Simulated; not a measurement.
**NiI: one candidate structure**

Where does NiI go from the start given, CuAu (L1_0) type (P4/mmm, No. 123)?

Computed with an electronic-structure code (DFT PBE, scalar-relativistic, plane waves, PAW, unless a step's input says otherwise).

**1. The system as given**

Symmetry: P4/mmm, No. 123, tetragonal system. The conventional cell has a = 3.369 Å, b = 3.369 Å, c = 4.416 Å, α = 90.00°, β = 90.00°, γ = 90.00°. Ni (site symmetry 4/mmm) is surrounded by 8 I at 3.25 Å and 4 Ni at 3.37 Å. I (site symmetry 4/mmm) is surrounded by 8 Ni at 3.25 Å and 4 I at 3.37 Å.

Structure file:

```cif
data_structure
_symmetry_space_group_name_H-M 'P 1'
_symmetry_Int_Tables_number 1
_cell_length_a 3.3691
_cell_length_b 3.3691
_cell_length_c 4.4159
_cell_angle_alpha 90.000
_cell_angle_beta 90.000
_cell_angle_gamma 90.000
_cell_volume 50.12
loop_
_atom_site_label
_atom_site_type_symbol
_atom_site_fract_x
_atom_site_fract_y
_atom_site_fract_z
_atom_site_occupancy
Ni1 Ni 0.50000 0.50000 0.50000 1
I1 I 0.00000 0.00000 0.00000 1
```

This is candidate A: CuAu (L1_0) type (P4/mmm, No. 123).

**2. Probe: one point at the start (candidate A)**

input.yaml reads:

```yaml
crystal:
  lattice:
    - [3.3690906484, 0.0, 0.0]
    - [0.0, 3.3690906484, 0.0]
    - [0.0, 0.0, 4.4159152427]
  atoms:
    - { symbol: Ni, position: [0.5, 0.5, 0.5], spin: 2.0 }
    - { symbol: I, position: [0.0, 0.0, 0.0] }
basis:
  ecutwfc: 420
kpoints:
  mp_grid: { grid: [6, 6, 4] }
hamiltonian:
  xc: pbe
scf:
  occupations: { method: gaussian, width: 0.1 }
  lower_state_search: "off"
output:
  forces: true
  stress: true
  eigenvalues: true
  populations: true
magnetization:
  spin_polarized: true
```

Command:

```console
$ dft run input.yaml --threads 1 --pin off --max-ram 2560MiB --backend cpu --events-out ev --progress --plain --runs-dir out
```

What it wrote (excerpt; [...] marks lines left out):

```text
Warning: RAYON_NUM_THREADS=1 ignored (pool sized by the plan → 1); use --threads N
[...]
Pseudopotentials: kind: paw
Pseudopotential: Ni, paw, valence charge 18, recommended cutoff 420 eV (normal), Ni.paw
Pseudopotential: I, paw, valence charge 17, recommended cutoff 420 eV (normal), I.paw
Functional definition: PBE
[...]
Crystal: 2 atoms, lattice volume = 50.124 Å³
Basis set: ecut = 420 eV, 1007 PW (Γ), exchange–correlation on 48×48×60 points (8 copies of the dense FFT grid, shifted against one another)
Bands: 23, of which v1, the nominal top of the filled ones, is band 18 counted from 1 (17 counted from 0)
Symmetry: 16 space group operations
Space group: P4/mmm (ITA 123), of the structure as read, at distance tolerance 3.7e-5 Å
[...]
Free energy (F): -13350.484185 eV
[...]
E sigma→0 (E₀):  -13350.476772 eV
Entropy (-TS):   -0.014827 eV (-7.413 meV/atom)
Fermi energy:    9.866186 eV
[...]
--- Forces (eV/Å), atoms counted from 1 ---
  atom   1  Ni     0.00000000     0.00000000     0.00000000
  atom   2  I     -0.00000000     0.00000000     0.00000000
[...]
--- Stress (GPa, compression-positive) ---
       -1.878516       0.000000       0.000000
        0.000000      -1.878516       0.000000
        0.000000       0.000000     -12.324032
  P = ⅓ Tr σ = -5.3604 GPa (-53.604 kbar)
--- Band table (eV; the first three rows and the last of 60) ---
[... band rows left out ...]
[...]
--- Löwdin populations: 2 sites ---
  site symbol       q [e]    m [muB]
     0     Ni     17.6440     0.5582
     1      I     17.1209     0.0902
  spilling = 0.006719 (of n_electrons = 35.000000)
```

Run time: 3.3 s. Hardware: 1 thread of Intel Xeon 6975P-C (Granite Rapids), shared host; peak memory 0.4 GiB.

Per atom:

| atom | moment in the atom's sphere (μB) | Löwdin electrons |
| --- | --- | --- |
| Ni1 | 0.58 | 17.64 |
| I2 | 0.07 | 17.12 |

The Löwdin counts miss 0.24 of the 35 electrons, which the atomic orbitals do not span, so they are no charges.

The probe gives pressure -5.4 GPa, largest force 0.00 eV/Å, gap on this mesh none (metal). With stress or forces this large, a rough relaxation on a coarse mesh goes ahead of the careful one.

**3. Rough relaxation on the coarse mesh (candidate A)**

Changes to input.yaml since step 2:

```diff
@@ -6,3 +6,3 @@
   atoms:
-    - { symbol: Ni, position: [0.5, 0.5, 0.5], spin: 2.0 }
+    - { symbol: Ni, position: [0.5, 0.5, 0.5], spin: 0.64 }
     - { symbol: I, position: [0.0, 0.0, 0.0] }
@@ -24 +24,6 @@
   spin_polarized: true
+relax:
+  adjacent_minimum: "off"
+  f_tol: 0.04
+  max_steps: 70
+  cell: { stress_tol: 0.4 }
```

Command:

```console
$ dft run input.yaml --threads 1 --pin off --max-ram 2560MiB --backend cpu --events-out ev --progress --plain --runs-dir out
```

What it wrote:

```text
Warning: RAYON_NUM_THREADS=1 ignored (pool sized by the plan → 1); use --threads N
Engine: dft, x86_64-unknown-linux-gnu
[... 4 set-up lines as earlier in the session ...]
  parameter kappa = 0.804
  parameter beta = 0.06672455060314922
  exchange = pbe_x(kappa = kappa, mu = beta*pi^2/3)
  correlation = pbe_c(beta = beta)
Crystal: 2 atoms, lattice volume = 50.124 Å³
Basis set: ecut = 420 eV, 1007 PW (Γ), exchange–correlation on 48×48×60 points (8 copies of the dense FFT grid, shifted against one another)
Bands: 22, of which v1, the nominal top of the filled ones, is band 18 counted from 1 (17 counted from 0)
[... 2 set-up lines as earlier in the session ...]
Magnetic group: BNS 123.339 (UNI 999), of the structure as read, at distance tolerance 3.7e-5 Å
k-points: 30 of 144
Non-local potential: Ni, projectors of the file, l = 0: 3, l = 1: 2, l = 2: 3, l = 3: 1
Non-local potential: I, projectors of the file, l = 0: 2, l = 1: 2, l = 2: 2, l = 3: 2
PAW form: soft (Blöchl's): semilocal exchange-correlation on the pseudo side does not see the compensation charge
PAW one-centre angular grid: Ni, 590 points (default); XC on 64 Gauss nodes
PAW one-centre angular grid: I, 590 points (default); XC on 64 Gauss nodes
Initial density: superposition of atomic densities (chi_scale 0.1, normalization cell, long waves kept (reshape's long-wave potential 0.01 eV rms))
Starting moments: Σ|m| = 0.64 μB on 1 of 2 sites
Initial wavefunctions: pseudopotential atomic-orbital guess
Functional: x = pbe(κ = 0.804, μ = 0.2195149727645171), c = pbe(β = 0.06672455060314922)
SCF iter   1: F=—  HF=-13362.939200 eV  |F-HF|=—  |Δ(HF+E_count)|=         —  Δρ=2.12e-1 (↑1.35e-1 ↓2.12e-1)  dr2=5.88e1  dr2_m=7.19e-1  M=0.069 μB ∫|m|=0.069 μB  β_m=0.30  ethr=3.10e-3  ⟨swp⟩=5.4  Hψ=5687  notcnv=0
preconditioner: auto → Kerker (q_TF=auto, 2.570 Å⁻¹)  [metal: Δε(μ)=0.017 eV  Ē_g=10.606 eV  σ=0.100 eV  W_gap=0.10  n_scr=14 (ndim 8)  ℏωp=21.6 eV  f_vac=0.000  D(μ)=1.43/eV (n_scr^D=6)]
spin=Collinear: Kerker preconditioning applied to the charge; magnetization (m = ρ↑ − ρ↓) channel mixes plain (no charge-response kernel on spin).
SCF iter   2: F=—  HF=-13352.938196 eV  |F-HF|=—  |Δ(HF+E_count)|=    1.00e1  Δρ=7.06e-2 (↑3.46e-2 ↓7.06e-2)  dr2=1.15e1  dr2_m=2.50e-1  M=0.100 μB ∫|m|=0.127 μB  β_m=0.30  ethr=3.10e-3  ⟨swp⟩=3.9  Hψ=3823  notcnv=0  defer=16
SCF iter   3: F=—  HF=-13350.987861 eV  |F-HF|=—  |Δ(HF+E_count)|=    1.95e0  Δρ=4.48e-2 (↑4.42e-2 ↓4.48e-2)  dr2=1.71e0  dr2_m=3.66e-3  M=0.332 μB ∫|m|=0.365 μB  β_m=0.30  ethr=3.10e-3  ⟨swp⟩=3.0  Hψ=2338  notcnv=0  defer=21
SCF iter   4: F=—  HF=-13352.057215 eV  |F-HF|=—  |Δ(HF+E_count)|=    1.07e0  Δρ=1.03e-1 (↑6.81e-2 ↓1.03e-1)  dr2=1.38e1  dr2_m=1.48e-1  M=0.079 μB ∫|m|=0.107 μB  β_m=0.30  ethr=3.10e-3  ⟨swp⟩=3.1  Hψ=3350  notcnv=0  defer=9
SCF iter   5: F=—  HF=-13350.426519 eV  |F-HF|=—  |Δ(HF+E_count)|=    1.63e0  Δρ=2.89e-2 (↑9.03e-3 ↓2.89e-2)  dr2=4.45e-1  dr2_m=5.52e-2  M=0.409 μB ∫|m|=0.435 μB  β_m=1.00  ethr=3.10e-3  ⟨swp⟩=3.0  Hψ=2567  notcnv=0  defer=22
SCF iter   6: F=—  HF=-13350.460709 eV  |F-HF|=—  |Δ(HF+E_count)|=   3.42e-2  Δρ=7.47e-3 (↑6.61e-3 ↓7.47e-3)  dr2=1.26e-1  dr2_m=1.91e-4  M=0.406 μB ∫|m|=0.443 μB  β_m=0.30  ethr=1.27e-3  ⟨swp⟩=2.5  Hψ=2080  notcnv=0  defer=1
SCF iter   7: F=—  HF=-13350.509364 eV  |F-HF|=—  |Δ(HF+E_count)|=   4.87e-2  Δρ=3.68e-2 (↑8.08e-3 ↓3.68e-2)  dr2=9.72e-1  dr2_m=1.16e-1  M=0.658 μB ∫|m|=0.694 μB  β_m=1.00  ethr=3.61e-4  ⟨swp⟩=2.3  Hψ=2336  notcnv=0  defer=3
SCF iter   8: F=—  HF=-13350.424600 eV  |F-HF|=—  |Δ(HF+E_count)|=   8.48e-2  Δρ=8.96e-3 (↑3.15e-3 ↓8.96e-3)  dr2=1.31e-2  dr2_m=1.58e-2  M=0.556 μB ∫|m|=0.609 μB  β_m=0.30  ethr=3.61e-4  ⟨swp⟩=2.1  Hψ=2147  notcnv=0  defer=2
SCF iter   9: F=—  HF=-13350.451375 eV  |F-HF|=—  |Δ(HF+E_count)|=   2.68e-2  Δρ=3.69e-3 (↑1.59e-3 ↓3.69e-3)  dr2=1.92e-3  dr2_m=2.54e-3  M=0.577 μB ∫|m|=0.635 μB  β_m=1.00  ethr=3.73e-5  ⟨swp⟩=1.5  Hψ=1499  notcnv=0
SCF iter  10: F=—  HF=-13350.474810 eV  |F-HF|=—  |Δ(HF+E_count)|=   2.34e-2  Δρ=2.88e-3 (↑2.88e-3 ↓2.85e-3)  dr2=1.36e-2  dr2_m=1.58e-5  M=0.572 μB ∫|m|=0.638 μB  β_m=0.30  ethr=5.49e-6  ⟨swp⟩=2.0  Hψ=2396  notcnv=0
SCF iter  11: F=—  HF=-13350.478149 eV  |F-HF|=—  |Δ(HF+E_count)|=   3.34e-3  Δρ=2.09e-3 (↑2.09e-3 ↓8.81e-4)  dr2=5.98e-4  dr2_m=9.76e-4  M=0.588 μB ∫|m|=0.658 μB  β_m=1.00  ethr=5.49e-6  ⟨swp⟩=2.0  Hψ=2180  notcnv=0
SCF iter  12: F=—  HF=-13350.479231 eV  |F-HF|=—  |Δ(HF+E_count)|=   1.08e-3  Δρ=1.59e-3 (↑3.92e-4 ↓1.59e-3)  dr2=5.20e-4  dr2_m=4.24e-4  M=0.596 μB ∫|m|=0.672 μB  β_m=1.00  ethr=1.71e-6  ⟨swp⟩=2.0  Hψ=1799  notcnv=0
SCF iter  13: F=—  HF=-13350.480758 eV  |F-HF|=—  |Δ(HF+E_count)|=   1.53e-3  Δρ=1.41e-3 (↑1.56e-4 ↓1.41e-3)  dr2=8.53e-4  dr2_m=2.23e-4  M=0.602 μB ∫|m|=0.683 μB  β_m=1.00  ethr=1.48e-6  ⟨swp⟩=1.9  Hψ=1427  notcnv=0
SCF iter  14: F=—  HF=-13350.481815 eV  |F-HF|=—  |Δ(HF+E_count)|=   1.06e-3  Δρ=2.70e-4 (↑2.70e-4 ↓2.05e-4)  dr2=1.43e-5  dr2_m=2.40e-5  M=0.603 μB ∫|m|=0.686 μB  β_m=1.00  ethr=1.48e-6  ⟨swp⟩=1.5  Hψ=1473  notcnv=0
SCF iter  15: F=—  HF=-13350.482757 eV  |F-HF|=—  |Δ(HF+E_count)|=   9.42e-4  Δρ=4.15e-4 (↑4.15e-4 ↓3.27e-4)  dr2=6.85e-6  dr2_m=6.25e-5  M=0.606 μB ∫|m|=0.692 μB  β_m=1.00  ethr=4.09e-8  ⟨swp⟩=2.0  Hψ=2394  notcnv=0
SCF iter  16: F=—  HF=-13350.483228 eV  |F-HF|=—  |Δ(HF+E_count)|=   4.71e-4  Δρ=4.26e-4 (↑2.98e-4 ↓4.26e-4)  dr2=1.02e-5  dr2_m=5.92e-5  M=0.609 μB ∫|m|=0.697 μB  β_m=1.00  ethr=1.96e-8  ⟨swp⟩=2.1  Hψ=2387  notcnv=0
SCF iter  17: F=—  HF=-13350.483521 eV  |F-HF|=—  |Δ(HF+E_count)|=   2.93e-4  Δρ=2.54e-4 (↑2.54e-4 ↓2.01e-4)  dr2=1.23e-6  dr2_m=2.34e-5  M=0.610 μB ∫|m|=0.700 μB  β_m=0.30  ethr=1.96e-8  ⟨swp⟩=2.1  Hψ=2384  notcnv=0
Mixer restart at iter 17: flushing history
spin-set hold released at iteration 17 (site moments' squared step at or under half its running peak, from the soft ceiling on): the magnetisation degrees of freedom join the quasi-Newton model from the next iteration; the mixer history was flushed
SCF iter  18: F=—  HF=-13350.483814 eV  |F-HF|=—  |Δ(HF+E_count)|=   2.93e-4  Δρ=4.41e-4 (↑3.32e-4 ↓4.41e-4)  dr2=8.96e-6  dr2_m=6.77e-5  M=0.613 μB ∫|m|=0.704 μB  β_m=0.59  ethr=3.52e-9  ⟨swp⟩=2.3  Hψ=2413  notcnv=0
SCF iter  19: F=—  HF=-13350.484208 eV  |F-HF|=—  |Δ(HF+E_count)|=   3.94e-4  Δρ=8.03e-4 (↑8.03e-4 ↓3.95e-4)  dr2=4.88e-4  dr2_m=1.96e-5  M=0.615 μB ∫|m|=0.710 μB  β_m=0.61  ethr=3.52e-9  ⟨swp⟩=3.4  Hψ=3426  notcnv=0
SCF iter  20: F=—  HF=-13350.484234 eV  |F-HF|=—  |Δ(HF+E_count)|=   2.63e-5  Δρ=1.29e-3 (↑1.60e-4 ↓1.29e-3)  dr2=8.01e-4  dr2_m=1.66e-4  M=0.625 μB ∫|m|=0.722 μB  β_m=0.61  ethr=3.52e-9  ⟨swp⟩=3.5  Hψ=3442  notcnv=0
SCF iter  21: F=—  HF=-13350.484189 eV  |F-HF|=—  |Δ(HF+E_count)|=   4.52e-5  Δρ=2.07e-4 (↑1.92e-5 ↓2.07e-4)  dr2=1.92e-5  dr2_m=4.54e-6  M=0.622 μB ∫|m|=0.720 μB  β_m=0.69  ethr=3.52e-9  ⟨swp⟩=3.0  Hψ=2688  notcnv=0
SCF iter  22: F=—  HF=-13350.484185 eV  |F-HF|=—  |Δ(HF+E_count)|=   3.77e-6  Δρ=2.34e-5 (↑2.34e-5 ↓1.22e-5)  dr2=3.21e-7  dr2_m=5.62e-8  M=0.621 μB ∫|m|=0.719 μB  β_m=0.85  ethr=3.52e-9  ⟨swp⟩=2.0  Hψ=2453  notcnv=0
iter 23 did not close the SCF: its close was put off for a magnetic moment that had not settled (scf_convergence_deferred on its scf_iter line)
SCF iter  23: F=-13350.484185 eV  HF=-13350.484185 eV  |F-HF|=6.22e-8  |Δ(HF+E_count)|=   7.77e-8  Δρ=1.39e-5 (↑2.71e-6 ↓1.39e-5)  dr2=7.45e-8  dr2_m=2.65e-8  M=0.621 μB ∫|m|=0.719 μB  β_m=0.87  ethr=2.86e-10  ⟨swp⟩=4.0  Hψ=6340  notcnv=0
iter 24 did not close the SCF: its close was put off for a magnetic moment that had not settled (scf_convergence_deferred on its scf_iter line)
SCF iter  24: F=-13350.484185 eV  HF=-13350.484185 eV  |F-HF|=5.14e-8  |Δ(HF+E_count)|=   5.30e-9  Δρ=9.78e-6 (↑1.58e-6 ↓9.78e-6)  dr2=5.29e-8  dr2_m=8.47e-9  M=0.621 μB ∫|m|=0.719 μB  β_m=0.85  ethr=2.13e-10  ⟨swp⟩=2.0  Hψ=3911  notcnv=0
SCF iter  25: F=-13350.484185 eV  HF=-13350.484185 eV  |F-HF|=6.28e-10  |Δ(HF+E_count)|=   2.79e-9  Δρ=9.16e-7 (↑2.76e-7 ↓9.16e-7)  dr2=6.79e-10  dr2_m=8.13e-11  M=0.621 μB ∫|m|=0.719 μB  ethr=1.51e-10  ⟨swp⟩=2.4  Hψ=3970  notcnv=0
SCF 1 converged in 25 iterations: F = -13350.484185 eV  dr2 = 6.79e-10
relax step   1: F+E_penalty+E_count = -13350.48418542 eV  Δ(F+E_penalty+E_count) = +0.000e0 eV  max|allowed force component| = 2.919e-29 eV/Å  Δτ_max = 0.0000 Å  P = -5.360 GPa  Ω = 50.124 Å³  (25 SCF iters, dr2 threshold 1.00e-7 eV, accepted)
[... from here on, the SCF cycles and remarks between the steps are left out ...]
relax step   2: F+E_penalty+E_count = -13350.67331107 eV  Δ(F+E_penalty+E_count) = -1.891e-1 eV  max|allowed force component| = 3.254e-30 eV/Å  Δτ_max = 0.0000 Å  P = -4.423 GPa  Ω = 47.312 Å³  energy of the carried Pulay correction = +6.091e-4 eV  (12 SCF iters, dr2 threshold 2.00e-7 eV, accepted)
relax step   3: F+E_penalty+E_count = -13350.83216576 eV  Δ(F+E_penalty+E_count) = -1.589e-1 eV  max|allowed force component| = 1.311e-29 eV/Å  Δτ_max = 0.0000 Å  P = -2.927 GPa  Ω = 44.815 Å³  energy of the carried Pulay correction = +1.181e-3 eV  (12 SCF iters, dr2 threshold 2.00e-7 eV, accepted)
relax step   4: F+E_penalty+E_count = -13350.95398246 eV  Δ(F+E_penalty+E_count) = -1.218e-1 eV  max|allowed force component| = 4.851e-29 eV/Å  Δτ_max = 0.0000 Å  P = -2.623 GPa  Ω = 44.720 Å³  energy of the carried Pulay correction = +1.219e-3 eV  (9 SCF iters, dr2 threshold 2.00e-7 eV, accepted)
relax step   5: F+E_penalty+E_count = -13351.01804609 eV  Δ(F+E_penalty+E_count) = -6.406e-2 eV  max|allowed force component| = 1.302e-29 eV/Å  Δτ_max = 0.0000 Å  P = -0.470 GPa  Ω = 42.154 Å³  energy of the carried Pulay correction = +1.839e-3 eV  (11 SCF iters, dr2 threshold 2.00e-7 eV, accepted)
relax step   6: F+E_penalty+E_count = -13351.02118345 eV  Δ(F+E_penalty+E_count) = -3.137e-3 eV  max|allowed force component| = 9.466e-30 eV/Å  Δτ_max = 0.0000 Å  P = +0.097 GPa  Ω = 41.636 Å³  energy of the carried Pulay correction = +1.971e-3 eV  (8 SCF iters, dr2 threshold 2.00e-7 eV, accepted)
relax step   7: F+E_penalty+E_count = -13351.02159627 eV  Δ(F+E_penalty+E_count) = -4.128e-4 eV  max|allowed force component| = 9.269e-30 eV/Å  Δτ_max = 0.0000 Å  P = +0.006 GPa  Ω = 41.707 Å³  energy of the carried Pulay correction = +1.952e-3 eV  (7 SCF iters, dr2 threshold 2.00e-7 eV, accepted)
relax step   8: F+E_penalty+E_count = -13351.02016696 eV  Δ(F+E_penalty+E_count) = +1.429e-3 eV  max|allowed force component| = 9.664e-30 eV/Å  Δτ_max = 0.0000 Å  P = -0.007 GPa  Ω = 41.707 Å³  stress off target by 5.96e-2 GPa  SCF on the basis re-selected at this cell (its energy is not comparable with the rows above)  (9 SCF iters)
basis re-selected at this cell: Δ(F+E_penalty+E_count) = +1.429e-3 eV, ΔP = -0.012 GPa vs the last step (what re-selecting the basis moved, of the pressure what is left beyond the Pulay correction that the steps carried, after the strain that the cell walked since its last selection, with what the two solves' SCF thresholds leave and, on support functions, any second-order correction that the steps lacked; it is no measure of the basis error at this ecutwfc). The dense FFT grid was sized anew with the basis: this SCF ran on 24×24×24 points, the steps before it on 24×24×30, so part of this shift can come from that change (see relax.cell in the input reference). This SCF's stress stands 5.96e-2 GPa from its target on what of the cell is left free (relax.cell.stress_tol is 4.00e-1 GPa) and its largest allowed force component is 9.66e-30 eV/Å (relax.f_tol is 4.00e-2 eV/Å): within both
SCF converged after 9 iterations
Magnetization: 0.8745 μB (17.9373 up, 17.0627 down)
Absolute magnetization: 0.9382 μB (∫|ρ↑−ρ↓|, with the PAW one-centre terms)
Spin contamination: 0.0086 ħ² per cell (⟨S²⟩ above its minimum at these occupations)
Per-site moments (μB) at R_I (Å): [(0.6814519207101222, 1.2388699903244038), (0.19322749076108128, 1.2388699903244038)]
Free energy (F): -13351.020167 eV
Harris-Foulkes:  -13351.020167 eV  (|F-HF|=9.28e-11)
Internal energy: -13351.013553 eV  (E = F + TS)
E sigma→0 (E₀):  -13351.016860 eV
Entropy (-TS):   -0.006614 eV (-3.307 meV/atom)
Fermi energy:    12.851694 eV
--- Per-component energies (eV) ---
  E_band       = -657.259400
  E_kinetic    = 473.482701
  E_local      = -5680.429870  (includes V_loc(G=0)·N_el)
  E_nonlocal   = 560.289573
  E_hartree    = 2594.334895
  E_xc         = -210.393645
  E_vxc        = -234.625973  (∫ρ·V_xc dr)
  E_paw        = -6458.438788  (= ΣΔE_a)
  E_vpaw       = -964.646439  (= ΣTr[D̂ρ^β])
  E_aug_tail   = 0.000417  (compensation charges beyond the density's cutoff)
  E_ewald      = -4629.858835
  E_smearing   = -0.006614  (= −TS)
  E_closure    = 0.000000  (closes the sum)
  Σ components = -13351.020167   (vs F -13351.020167, Δ=0.00e0)
--- Forces (eV/Å), atoms counted from 1 ---
  atom   1  Ni    -0.00000000    -0.00000000     0.00000000
  atom   2  I      0.00000000     0.00000000     0.00000000
  max |Σ_I F_I| component: 1.85e-29 eV/Å
--- Stress (GPa, compression-positive) ---
        0.019949       0.000000       0.000000
        0.000000       0.019949       0.000000
        0.000000       0.000000      -0.059568
  P = ⅓ Tr σ = -0.0066 GPa (-0.066 kbar)
--- Band table (eV; the first three rows and the last of 60) ---
  k-point 0 ↑: bands = ["-90.0250", "-50.4695", "-50.4565", "-50.4565", "-33.3330", "-33.3289", "-33.3146", "-33.3146", "-33.3113", "-2.4887", "10.5360", "10.6403", "10.6403", "10.8654", "10.8765", "11.4151", "11.4151", "11.4295", "13.0650", "18.0659", "18.1017", "24.1370"]
  k-point 1 ↑: bands = ["-90.0250", "-50.4703", "-50.4565", "-50.4565", "-33.3288", "-33.3280", "-33.3157", "-33.3157", "-33.3112", "-2.0459", "7.2091", "10.2998", "10.2998", "10.9799", "11.4422", "11.4780", "12.2414", "12.2414", "14.9384", "18.3181", "20.0027", "21.2515"]
  k-point 2 ↑: bands = ["-90.0250", "-50.4712", "-50.4564", "-50.4564", "-33.3287", "-33.3229", "-33.3169", "-33.3169", "-33.3112", "-1.4742", "5.2632", "10.1209", "10.1209", "11.0873", "11.4549", "11.8509", "13.0919", "13.0919", "16.5594", "17.7459", "18.6386", "19.2326"]
  k-point 29 ↓: bands = ["-89.2088", "-49.6778", "-49.6611", "-49.6611", "-33.2828", "-33.2828", "-33.2812", "-33.2792", "-33.2760", "0.5077", "7.5964", "7.5964", "7.6309", "12.3462", "12.3640", "13.2293", "13.2293", "13.2529", "13.9917", "13.9917", "13.9942", "15.6036"]
--- Relaxed structure (7 steps of the walk, 7 accepted, 1 SCFs on fresh bases) ---
  F+E_penalty+E_count = -13351.02016696 eV   max|allowed force component| = 9.664e-30 eV/Å   (the final SCF, on the basis selected at the relaxed cell)
  cell:  # Å, volume = 41.7065 Å³
    - [3.4613683667523714, -3.519663439816917e-34, 0.0]
    - [-2.639747579862687e-34, 3.4613683667523714, 0.0]
    - [0.0, 0.0, 3.481035867157067]
  atoms:
    - { symbol: Ni, position: [0.5, 0.5, 0.5] }
    - { symbol: I, position: [-4.4659907555977655e-36, -3.3494930666983237e-37, 0.0] }
--- Löwdin populations: 2 sites ---
  site symbol       q [e]    m [muB]
     0     Ni     17.6161     0.6479
     1      I     17.0995     0.2574
  spilling = 0.008125 (of n_electrons = 35.000000)
```

It took 22 s on 1 thread of Intel Xeon 6975P-C (Granite Rapids), shared host; peak memory 0.42 GiB.

Step by step:

```csv
step,E - E(step 1) (eV/cell),largest force component (eV/Å),pressure (GPa),volume (Å³)
1,0.0000,0.0000,-5.36,50.12
2,-0.1891,0.0000,-4.42,47.31
3,-0.3480,0.0000,-2.93,44.82
4,-0.4698,0.0000,-2.62,44.72
5,-0.5339,0.0000,-0.47,42.15
6,-0.5370,0.0000,0.10,41.64
7,-0.5374,0.0000,0.01,41.71
8,-0.5360,0.0000,-0.01,41.71
```

Step 1 is the start. Step 8 repeats the geometry before it on a plane-wave basis chosen anew for that cell, so its energy need not be comparable with the rows above.

|  | before | after | change |
| --- | --- | --- | --- |
| a (Å) | 3.369 | 3.461 | +2.7 % |
| b (Å) | 3.369 | 3.461 | +2.7 % |
| c (Å) | 4.416 | 3.481 | -21.2 % |
| volume (Å³/atom) | 25.06 | 20.85 | -16.8 % |
| shortest distance (Å) | 3.248 | 3.003 | -7.5 % |
| space group (0.01 Å) | P4/mmm | P4/mmm | same |

The run keeps the 16 symmetry operations of the start, so it could not have lowered the symmetry.

By site:

| atom | moment in the atom's sphere (μB) | Löwdin electrons |
| --- | --- | --- |
| Ni1 | 0.68 | 17.62 |
| I2 | 0.19 | 17.10 |

The Löwdin counts miss 0.28 of the 35 electrons, which the atomic orbitals do not span, so they are no charges.

(Continued in part 2 of 2.)
